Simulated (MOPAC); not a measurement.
# PM7 run of ZnHCl (SMILES [Cl][ZnH])

Aim: the adiabatic ionisation energy of ZnHCl at PM7, from 2 runs. 

The calculation is run with MOPAC 23.2.5.

19 further runs of the same task are left out: 19 set aside as unsound or not needed.

**1. The system as given**

ZnHCl: 3 atoms, total charge 0, spin state singlet. SMILES: `[Cl][ZnH]`. All atoms were displaced at random from a relaxed shape. The run starts from this shape.

Bond lengths: Cl1–Zn2 2.105 Å, Zn2–H3 1.519 Å. Angles: Cl1–Zn2–H3 178.9°.

**2. A structure relaxation at PM7**

File clhzn.mop:

```
PM7 GNORM=0.01 CYCLES=300 MULLIK GRADIENTS DISP CHARGE=0 AUX(PRECISION=9) THREADS=1
ClHZn
[Cl][ZnH]
Cl     1.618696    -0.582149     0.810889
Zn    -0.178385     0.046709    -0.088054
H     -1.461343     0.502262    -0.760998
```

Command:

```
$ mopac clhzn.mop
```

clhzn.out (excerpt; [...] marks lines left out):

```text
MOPAC v23.2.5
PM7 CALCULATION RESULTS
[...]
 *  GNORM      - EXIT WHEN GRADIENT NORM DROPS BELOW 0.010
[...]
           Empirical Formula: H Cl Zn  =     3 atoms
      MOLECULAR POINT GROUP   :   C2v
[...]
 CYCLE:     1 TIME:   0.004 TIME LEFT:  2.00D  GRAD.:    66.282 HEAT: -47.00700
[...]
 CYCLE:    12 TIME:   0.000 TIME LEFT:  2.00D  GRAD.:     0.010 HEAT: -49.41206
[...]
     SCF FIELD WAS ACHIEVED
[...]
                              SUM =        -49.41206 KCAL/MOL = FINAL HEAT OF FORMATION
          TOTAL ENERGY            =       -310.29957 EV
          ELECTRONIC ENERGY       =       -430.07799 EV
          CORE-CORE REPULSION     =        119.77842 EV
          COSMO AREA              =         75.45 SQUARE ANGSTROMS
          COSMO VOLUME            =         54.24 CUBIC ANGSTROMS
          GRADIENT NORM           =          0.00988          =       0.00571 PER ATOM
          IONIZATION POTENTIAL    =         10.293614 EV
          HOMO LUMO ENERGIES (EV) =        -10.294  3.034
          NO. OF FILLED LEVELS    =          5
          MOLECULAR WEIGHT        =        101.8409         POINT GROUP:  C*v
[...]
                             CARTESIAN COORDINATES
   1   Cl        1.625009444    -0.584946260     0.816823155
   2   Zn       -0.190912982     0.052092579    -0.099040319
   3    H       -1.397886303     0.475492611    -0.707708407
           Empirical Formula: H Cl Zn  =     3 atoms
      MOLECULAR POINT GROUP   :   C*v
[...]
              NET ATOMIC CHARGES AND DIPOLE CONTRIBUTIONS
  ATOM NO.   TYPE          CHARGE      No. of ELECS.   s-Pop       p-Pop       d-Pop
    1         Cl          -0.623302        7.6233     1.98409     5.63762     0.00159
    2         Zn           0.613390        1.3866     1.05810     0.32851
    3          H           0.009912        0.9901     0.99009
 DIPOLE           X         Y         Z       TOTAL
 POINT-CHG.    -5.494     1.927    -2.771     6.448
 HYBRID         0.941    -0.330     0.475     1.105
 SUM           -4.553     1.597    -2.296     5.343
[...]
 * JOB ENDED NORMALLY *
[...]
```

Wall time 0.06 s (1 thread of Arm Neoverse N1, shared host).

The path in brief:

```
step  energy from the first frame kept (eV)  largest force (eV/Å)
   0                                 0.0000                2.1484
   1                                -0.0874                0.8999
   2                                -0.1013                0.1738
   3                                -0.1026                0.1263
   4                                -0.1034                0.0576
   5                                -0.1036                0.0507
   6                                -0.1042                0.0251
   7                                -0.1043                0.0092
   8                                -0.1043                0.0031
   9                                -0.1043                0.0003
  10                                -0.1043                0.0003
  11                                -0.1043                0.0003
```

After the run. Bond lengths: Cl1–Zn2 2.131 Å, Zn2–H3 1.417 Å. Angles: Cl1–Zn2–H3 180.0°.

**3. The doublet cation: a geometry optimisation at PM7**

File run.mop:

```
DISP GNORM=0.05 CYCLES=300 DOUBLET CHARGE=1 UHF PM7 AUX(PRECISION=6) T=10M THREADS=1
PM7 optimise

Cl     1.625009 1    -0.584946 1     0.816823 1
Zn    -0.190913 1     0.052093 1    -0.099040 1
H     -1.397886 1     0.475493 1    -0.707708 1
```

Command:

```
$ mopac run.mop
```

run.out (excerpt; [...] marks lines left out):

```text
MOPAC v23.2.5
PM7 CALCULATION RESULTS
[...]
 *  GNORM      - EXIT WHEN GRADIENT NORM DROPS BELOW 0.050
[...]
           Empirical Formula: H Cl Zn  =     3 atoms
      MOLECULAR POINT GROUP   :   C*v
[...]
 CYCLE:     1 TIME:   0.016 TIME LEFT: 10.00M  GRAD.:    58.495 HEAT:  184.1525
[...]
 CYCLE:    15 TIME:   0.000 TIME LEFT: 10.00M  GRAD.:     0.021 HEAT:  178.8133
[...]
     SCF FIELD WAS ACHIEVED
[...]
                              SUM =        178.81328 KCAL/MOL = FINAL HEAT OF FORMATION
          TOTAL ENERGY            =       -300.40199 EV
          ELECTRONIC ENERGY       =       -410.45672 EV
          CORE-CORE REPULSION     =        110.05473 EV
          COSMO AREA              =         78.39 SQUARE ANGSTROMS
          COSMO VOLUME            =         56.63 CUBIC ANGSTROMS
          GRADIENT NORM           =          0.02052          =       0.01185 PER ATOM
          IONIZATION POTENTIAL    =         16.822449 EV
          ALPHA SOMO LUMO (EV)    =        -16.986 -4.085
          BETA  SOMO LUMO (EV)    =        -16.822 -9.315
          NO. OF ALPHA ELECTRONS  =          5
          NO. OF BETA  ELECTRONS  =          4
          MOLECULAR WEIGHT        =        101.8409         POINT GROUP:  C*v
[...]
                             CARTESIAN COORDINATES
   1   Cl        1.794878765    -0.644493657     0.902292109
   2   Zn       -0.301902764     0.091025718    -0.155002371
   3    H       -1.511444115     0.515096225    -0.763890302
           Empirical Formula: H Cl Zn  =     3 atoms
      MOLECULAR POINT GROUP   :   C*v
[...]
              NET ATOMIC CHARGES AND DIPOLE CONTRIBUTIONS
  ATOM NO.   TYPE          CHARGE      No. of ELECS.   s-Pop       p-Pop       d-Pop
    1         Cl           0.175135        6.8249     1.99268     4.82988     0.00230
    2         Zn           0.691127        1.3089     1.13414     0.17473
    3          H           0.133738        0.8663     0.86626
 DIPOLE           X         Y         Z       TOTAL
 POINT-CHG.    -2.462     0.863    -1.241     2.889
 HYBRID         1.301    -0.456     0.655     1.526
 SUM           -1.161     0.407    -0.586     1.363
[...]
                    (S**2)  =    0.750646
[...]
 * JOB ENDED NORMALLY *
[...]
```

Run time: 0.08 s. Hardware: 1 thread of Arm Neoverse N1, shared host.

The path in brief:

```
step  energy from the first frame kept (eV)  largest force (eV/Å)
   0                                 0.0000                1.8163
   1                                -0.1107                1.1479
   2                                -0.1940                0.5361
   3                                -0.2269                0.1619
   4                                -0.2305                0.0845
   5                                -0.2310                0.0198
   6                                -0.2311                0.0212
   7                                -0.2311                0.0262
   8                                -0.2312                0.0428
   9                                -0.2314                0.0390
  10                                -0.2312                0.0626
  11                                -0.2315                0.0104
  12                                -0.2315                0.0032
  13                                -0.2315                0.0054
  14                                -0.2315                0.0006
```

After the run. Bond lengths: Cl1–Zn2 2.461 Å, Zn2–H3 1.419 Å. Angles: Cl1–Zn2–H3 180.0°.

**4. Outcome**

At PM7:

| quantity | value |
| --- | --- |
| run 1, PM7: total energy at the end | -11.40330 Eh |
| run 1, PM7: dipole moment | 5.34 D |
| run 1, PM7: HOMO energy | -10.29 eV |
| run 1, PM7: LUMO energy | 3.03 eV |
| run 1, PM7: HOMO–LUMO gap | 13.33 eV |
| run 1, PM7: dispersion energy | -0.13 kJ/mol |
| run 1, PM7: heat of formation | -49.4 kcal/mol |
| doublet cation: total energy at the end | -11.03957 Eh |
| doublet cation: HOMO energy (over α and β) | -16.82 eV |
| doublet cation: LUMO energy (over α and β) | -9.31 eV |
| doublet cation: dispersion energy | -0.21 kJ/mol |
| doublet cation: heat of formation | 178.8 kcal/mol |
| doublet cation: ⟨S²⟩ | 0.751 |
| adiabatic ionisation energy (to the doublet cation, no zero-point term) | 9.897 eV |

What this shows: The adiabatic ionisation energy (to the doublet cation, no zero-point term) is 9.90 eV (955 kJ/mol). The optimisation (run 1, PM7) took 11 steps and changed the energy by -0.104 eV. Mulliken charges (run 1, PM7) run from -0.75 on Cl1 to +0.82 on Zn2. The optimisation (doublet cation) took 14 steps and changed the energy by -0.232 eV.
